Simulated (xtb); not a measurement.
**One shape, several levels: doublet OsNO3**

Aim: a comparison of 3 runs (GFN0-xTB, GFN1-xTB, GFN2-xTB) of doublet OsNO3. 

Program for the calculation: xtb 6.7.1.

**1. Starting point**

OsNO3: 5 atoms, total charge 0, spin state doublet. SMILES of the parent species: `[N]#[Os-](=[O])(=[O])=[O]`. Geometry: a GFN2-xTB relaxation, a rough one for these elements and not checked as a minimum. That shape belongs to the parent species and isn't relaxed for this state.

Bond lengths: Os1–O2 1.680 Å, Os1–O3 1.680 Å, Os1–O4 1.680 Å, Os1–N5 1.674 Å. Angles: O2–Os1–O3 113.4°, O2–Os1–O4 113.4°, O2–Os1–N5 105.2°, O3–Os1–O4 113.4°, O3–Os1–N5 105.2°, O4–Os1–N5 105.2°.

**2. Energy and forces at GFN0-xTB (run 1)**

Input file xtb.inp:

```
$chrg 0
$spin 1
$end
```

Input file struc.xyz:

```xyz
5
start
Os     0.03296000     0.05753000     0.02399000
O     -0.01893000    -0.06918000     1.69814000
O      1.58824000    -0.03891000    -0.60390000
O     -0.84827000     1.35650000    -0.57436000
N     -0.75399000    -1.30594000    -0.54387000
```

The run is started by

```
$ xtb struc.xyz --gfn0 -I xtb.inp --grad > struc.out
```

The log of the run:

```text
* xtb version 6.7.1
[...]
          :  # basis functions                  26          :
[...]
          :  # electrons                        31          :
[...]
 Zeroth order Hamiltonian       ...        0 min,  0.000 sec ( 11.787%)
[...]
         ::                     SUMMARY                     ::
         :::::::::::::::::::::::::::::::::::::::::::::::::::::
         :: total energy             -15.932852291199 Eh    ::
         :: gradient norm              0.104427525400 Eh/a0 ::
         :: HOMO-LUMO gap              5.449592736494 eV    ::
         ::.................................................::
         :: H0 energy                -15.889536301078 Eh    ::
         :: repulsion energy           0.084387605245 Eh    ::
         :: electrostat energy        -0.126383521921 Eh    ::
         :: -> Gsolv                   0.000000000000 Eh    ::
         ::    -> Gsasa                0.000000000000 Eh    ::
         ::    -> Gshift               0.000000000000 Eh    ::
         :: dispersion energy         -0.001320073445 Eh    ::
         :: short-range corr.         -0.000000000000 Eh    ::
         :: add. restraining           0.000000000000 Eh    ::
         :: total charge               0.000000000000 e     ::
         :::::::::::::::::::::::::::::::::::::::::::::::::::::
[...]
        16        1.5029           -0.4265474             -11.6069 (HOMO)
        17                         -0.2262785              -6.1574 (LUMO)
[...]
     #   Z          covCN         q      C6AA      α(0)
     1  76 Os       3.289     0.493   349.677    37.625
     2   8 O        0.809    -0.093    16.372     5.429
     3   8 O        0.809    -0.093    16.371     5.428
     4   8 O        0.809    -0.093    16.372     5.429
     5   7 N        0.862    -0.213    25.427     7.326
[...]
     #   Z sym  total        # sym  WBO       # sym  WBO       # sym  WBO
 ---------------------------------------------------------------------------
     1  76 Os   6.411 --     5 N    1.689     2 O    1.574     4 O    1.574
                             3 O    1.574
     2   8 O    1.795 --     1 Os   1.574
     3   8 O    1.794 --     1 Os   1.574
     4   8 O    1.794 --     1 Os   1.574
     5   7 N    1.917 --     1 Os   1.689
 ---------------------------------------------------------------------------
[...]
          | TOTAL ENERGY              -15.932852291199 Eh   |
          | GRADIENT NORM               0.104427525400 Eh/α |
          | HOMO-LUMO GAP               5.449592736494 eV   |
           -------------------------------------------------
[...]
```

Standard error:

```text
normal termination of xtb
```

Run time: 0.074 s. Hardware: 1 thread of Intel Xeon Platinum 8175M at 2.50GHz (Skylake/Cascade Lake), shared host.

**3. Energy and forces at GFN1-xTB (run 2)**

Input file struc.tmol:

```
$coord
      0.062285373068      0.108715943950      0.045334529730  os
     -0.035772515539     -0.130731253302      3.209019521272  o
      3.001338620176     -0.073529243509     -1.141205606662  o
     -1.602997979736      2.563413488055     -1.085383096940  o
     -1.424834600707     -2.467868935194     -1.027765347400  n
$end
```

The run is started by

```
$ xtb struc.tmol --grad --gfn 1 -u 1 --parallel 1 > out.txt 2> xtb.err
```

The log of the run:

```text
* xtb version 6.7.1
[...]
          :  # basis functions                  26          :
[...]
          :  # electrons                        31          :
[...]
          :  Hamiltonian                  GFN1-xTB          :
[...]
          :  net charge                          0          :
          :  unpaired electrons                  1          :
[...]
   *** convergence criteria satisfied after 13 iterations ***
[...]
         ::                     SUMMARY                     ::
         :::::::::::::::::::::::::::::::::::::::::::::::::::::
         :: total energy             -20.423250705166 Eh    ::
         :: gradient norm              0.130072133801 Eh/a0 ::
         :: HOMO-LUMO gap              3.759694897809 eV    ::
         ::.................................................::
         :: SCC energy               -20.552965150034 Eh    ::
         :: -> electrostatic           0.251553295949 Eh    ::
         :: repulsion energy           0.131287329934 Eh    ::
         :: dispersion energy         -0.001572885066 Eh    ::
         :: halogen bond corr.         0.000000000000 Eh    ::
         :: add. restraining           0.000000000000 Eh    ::
         :: total charge               0.000000000026 e     ::
         :::::::::::::::::::::::::::::::::::::::::::::::::::::
[...]
        16        1.4998           -0.5238099             -14.2536 (HOMO)
        17                         -0.3856437             -10.4939 (LUMO)
[...]
     #   Z sym  total        # sym  WBO       # sym  WBO       # sym  WBO
 ---------------------------------------------------------------------------
     1  76 os   7.302 --     5 n    2.039     2 o    1.755     4 o    1.755
                             3 o    1.754
     2   8 o    2.153 --     1 os   1.755     5 n    0.134     3 o    0.132
                             4 o    0.132
     3   8 o    2.153 --     1 os   1.754     5 n    0.134     2 o    0.132
                             4 o    0.132
     4   8 o    2.153 --     1 os   1.755     5 n    0.134     3 o    0.132
                             2 o    0.132
     5   7 n    2.440 --     1 os   2.039     3 o    0.134     2 o    0.134
                             4 o    0.134
 ---------------------------------------------------------------------------
[...]
          | TOTAL ENERGY              -20.423250705166 Eh   |
          | GRADIENT NORM               0.130072133801 Eh/α |
          | HOMO-LUMO GAP               3.759694897809 eV   |
           -------------------------------------------------
[...]
```

Standard error:

```text
normal termination of xtb
```

It took 0.059 s on 1 thread of Intel Xeon Platinum 8175M at 2.50GHz (Skylake/Cascade Lake), shared host.

**4. Energy and gradient at GFN2-xTB (run 3)**

Input file .CHRG:

```
0
```

Input file .UHF:

```
1
```

Input file coord:

```
$coord
      0.062285373068      0.108715943950      0.045334529730  os
     -0.035772515539     -0.130731253302      3.209019521272  o
      3.001338620176     -0.073529243509     -1.141205606662  o
     -1.602997979736      2.563413488055     -1.085383096940  o
     -1.424834600707     -2.467868935194     -1.027765347400  n
$end
```

The run is started by

```
$ xtb coord --json --grad > xtb.out
```

The log of the run:

```text
* xtb version 6.7.1
[...]
          :  # basis functions                  26          :
[...]
          :  # electrons                        31          :
[...]
          :  Hamiltonian                  GFN2-xTB          :
[...]
          :  net charge                          0          :
          :  unpaired electrons                  1          :
[...]
   *** convergence criteria satisfied after 21 iterations ***
[...]
         ::                     SUMMARY                     ::
         :::::::::::::::::::::::::::::::::::::::::::::::::::::
         :: total energy             -18.153598913099 Eh    ::
         :: gradient norm              0.078675198616 Eh/a0 ::
         :: HOMO-LUMO gap              2.743626657338 eV    ::
         ::.................................................::
         :: SCC energy               -18.220995875439 Eh    ::
         :: -> isotropic ES            0.099936433105 Eh    ::
         :: -> anisotropic ES         -0.003630293685 Eh    ::
         :: -> anisotropic XC          0.001288710370 Eh    ::
         :: -> dispersion             -0.003208010951 Eh    ::
         :: repulsion energy           0.067396962340 Eh    ::
         :: add. restraining           0.000000000000 Eh    ::
         :: total charge               0.000000000182 e     ::
         :::::::::::::::::::::::::::::::::::::::::::::::::::::
[...]
        16        1.5141           -0.5081067             -13.8263 (HOMO)
        17                         -0.4072803             -11.0827 (LUMO)
[...]
     #   Z          covCN         q      C6AA      α(0)
     1  76 os       3.289     1.022   261.487    33.239
     2   8 o        0.809    -0.294    19.693     5.949
     3   8 o        0.809    -0.294    19.693     5.949
     4   8 o        0.809    -0.294    19.695     5.949
     5   7 n        0.862    -0.140    24.294     7.155
[...]
molecular dipole:
                 x           y           z       tot (Debye)
 q only:       -0.137      -0.237      -0.099
   full:        0.219       0.381       0.159       1.187
molecular quadrupole (traceless):
[...]
          | TOTAL ENERGY              -18.153598913099 Eh   |
          | GRADIENT NORM               0.078675198616 Eh/α |
          | HOMO-LUMO GAP               2.743626657338 eV   |
           -------------------------------------------------
[...]
```

Standard error:

```text
normal termination of xtb
```

It took 0.072 s on 1 thread of Intel Xeon Platinum 8175M at 2.50GHz (Skylake/Cascade Lake), shared host.

**5. Overview of the runs**

```csv
run,level,energy (Eh),dipole moment (D),HOMO energy (eV),LUMO energy (eV),wall time
1,GFN0-xTB,-15.932852,7.41,-11.61,-6.16,0.074 s
2,GFN1-xTB,-20.423251,0.15,-14.25,-10.49,0.059 s
3,GFN2-xTB,-18.153599,1.19,-13.83,-11.08,0.072 s
```

**6. Summary of results**

| quantity | value |
| --- | --- |
| run 3: total energy | -18.15360 Eh |
| run 3: dipole moment | 1.19 D |
| run 3: HOMO energy (partly filled) | -13.83 eV |
| run 3: LUMO energy | -11.08 eV |
| run 3: dispersion energy | -8.42 kJ/mol |
| run 3: largest force on an atom | 2.928 eV/Å |
| run 3: mean polarisability (D4 model) | 58.2 bohr³ |

In words: The dipole moment (its size) runs from 0.15 D (GFN1-xTB) to 7.41 D (GFN0-xTB). Force-field and semi-empirical energies have zeros of their own, so their totals don't compare. All runs together took 0.2 s, the longest 0.074 s.
